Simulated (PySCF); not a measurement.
**CH8NSi2 (SMILES CN([SiH2])[SiH3]) at UTPSSh/aug-cc-pVDZ**

Aim: the vertical ionisation energy of CH8NSi2 at UTPSSh/aug-cc-pVDZ, from 2 runs. Input form: a Python script.

The results are computed with PySCF 2.14.0.

**1. The structure to begin with**

CH8NSi2: 12 atoms, total charge 0, spin state doublet. As SMILES, `CN([SiH2])[SiH3]`. The coordinates come from a PBE0-D4/def2-TZVP relaxation. This is one conformer, not always the lowest.

Bond lengths: C1–N2 1.460 Å, N2–Si3 1.729 Å, N2–Si4 1.733 Å, C1–H5 1.096 Å, C1–H6 1.093 Å, C1–H7 1.095 Å, Si3–H8 1.496 Å, Si3–H9 1.491 Å, Si4–H10 1.490 Å, Si4–H11 1.489 Å, Si4–H12 1.482 Å. Some angles: C1–N2–Si3 118.6°, C1–N2–Si4 116.4°, Si3–N2–Si4 124.3°, N2–C1–H5 112.2°, N2–C1–H6 110.7°, N2–C1–H7 110.6°, N2–Si3–H8 107.8°, N2–Si3–H9 108.0°, N2–Si4–H10 111.3°, N2–Si4–H11 109.6°.

**2. The energy at UTPSSh/aug-cc-pVDZ**

File job.py:

```python
from pyscf import gto, dft

mol = gto.M(
    atom='''
C     -0.523500     1.339500    -0.223600
N     -0.111200    -0.010100     0.150900
Si    -0.711200    -0.678700     1.628500
Si     0.759000    -0.910200    -1.047200
H     -1.338600     1.335100    -0.955900
H     -0.862800     1.896700     0.653300
H      0.316100     1.893400    -0.656900
H     -0.663800     0.395400     2.668900
H      0.167000    -1.823000     2.006100
H     -0.035700    -1.053200    -2.299300
H      2.014300    -0.189800    -1.397400
H      1.067300    -2.250300    -0.493400
''',
    max_memory=1860,
    charge=0,
    basis='aug-cc-pvdz',
    verbose=3,
    spin=1,
)

myscf = dft.UKS(mol, xc='tpssh')
myscf.conv_tol = 1e-10
myscf.grids.level = 0
myscf.kernel()
if not myscf.converged:
    myscf = myscf.newton().run(myscf.mo_coeff, myscf.mo_occ)

energy = myscf.e_tot
print('Final energy', energy)
```

Launch:

```
OMP_NUM_THREADS=1 python job.py
```

The program printed:

```text
converged SCF energy = -676.672522608642  <S^2> = 0.75300509  2S+1 = 2.0030028
Final energy -676.6725226086415
```

Run time: 26 s. Hardware: 1 thread of Arm Neoverse V2, shared host; peak memory 1 GiB.

**3. The singlet cation, same level**

File input.py:

```python
from pyscf import gto, dft

system = gto.Mole()
system.atom = '''
C   -0.523500   1.339500  -0.223600
N   -0.111200  -0.010100   0.150900
Si  -0.711200  -0.678700   1.628500
Si   0.759000  -0.910200  -1.047200
H   -1.338600   1.335100  -0.955900
H   -0.862800   1.896700   0.653300
H    0.316100   1.893400  -0.656900
H   -0.663800   0.395400   2.668900
H    0.167000  -1.823000   2.006100
H   -0.035700  -1.053200  -2.299300
H    2.014300  -0.189800  -1.397400
H    1.067300  -2.250300  -0.493400
'''
system.charge = 1
system.spin = 0
system.basis = 'aug-cc-pvdz'
system.max_memory = 1860
system.verbose = 3
system.build()

mf = dft.RKS(system)
mf.xc = 'tpssh'
mf.conv_tol = 1e-10
mf.grids.level = 0
mf.kernel()
if not mf.converged:
    mf = mf.newton().run(mf.mo_coeff, mf.mo_occ)

e_final = mf.e_tot
print('E(%s) = %.9f' % ('TPSSH', e_final))
```

Launch:

```
OMP_NUM_THREADS=1 python input.py
```

The program printed:

```text
converged SCF energy = -676.404230734038
E(TPSSH) = -676.404230734
```

Wall time 16 s (1 thread of Arm Neoverse V2, shared host); peak memory 1 GiB.

**4. Outcome**

At UTPSSh/aug-cc-pVDZ:

| quantity | value |
| --- | --- |
| doublet CH8NSi2: total energy | -676.67252 Eh |
| doublet CH8NSi2: dipole moment | 1.22 D |
| doublet CH8NSi2: HOMO energy (highest over α and β) | -4.83 eV |
| doublet CH8NSi2: LUMO energy (lowest over α and β) | -2.43 eV |
| doublet CH8NSi2: ⟨S²⟩ | 0.753 |
| singlet cation: total energy | -676.40423 Eh |
| singlet cation: HOMO energy | -12.73 eV |
| singlet cation: LUMO energy | -9.61 eV |
| singlet cation: HOMO–LUMO gap | 3.12 eV |
| vertical ionisation energy (to the singlet cation) | 7.301 eV |

**Reading.** Removing an electron at fixed nuclei costs 7.30 eV (704 kJ/mol). Only the singlet of the ionised species was computed; a triplet could lie lower. Mulliken charges (singlet cation) run from -0.48 on Si4 to +0.87 on C1; in a basis this large or diffuse they mean little.
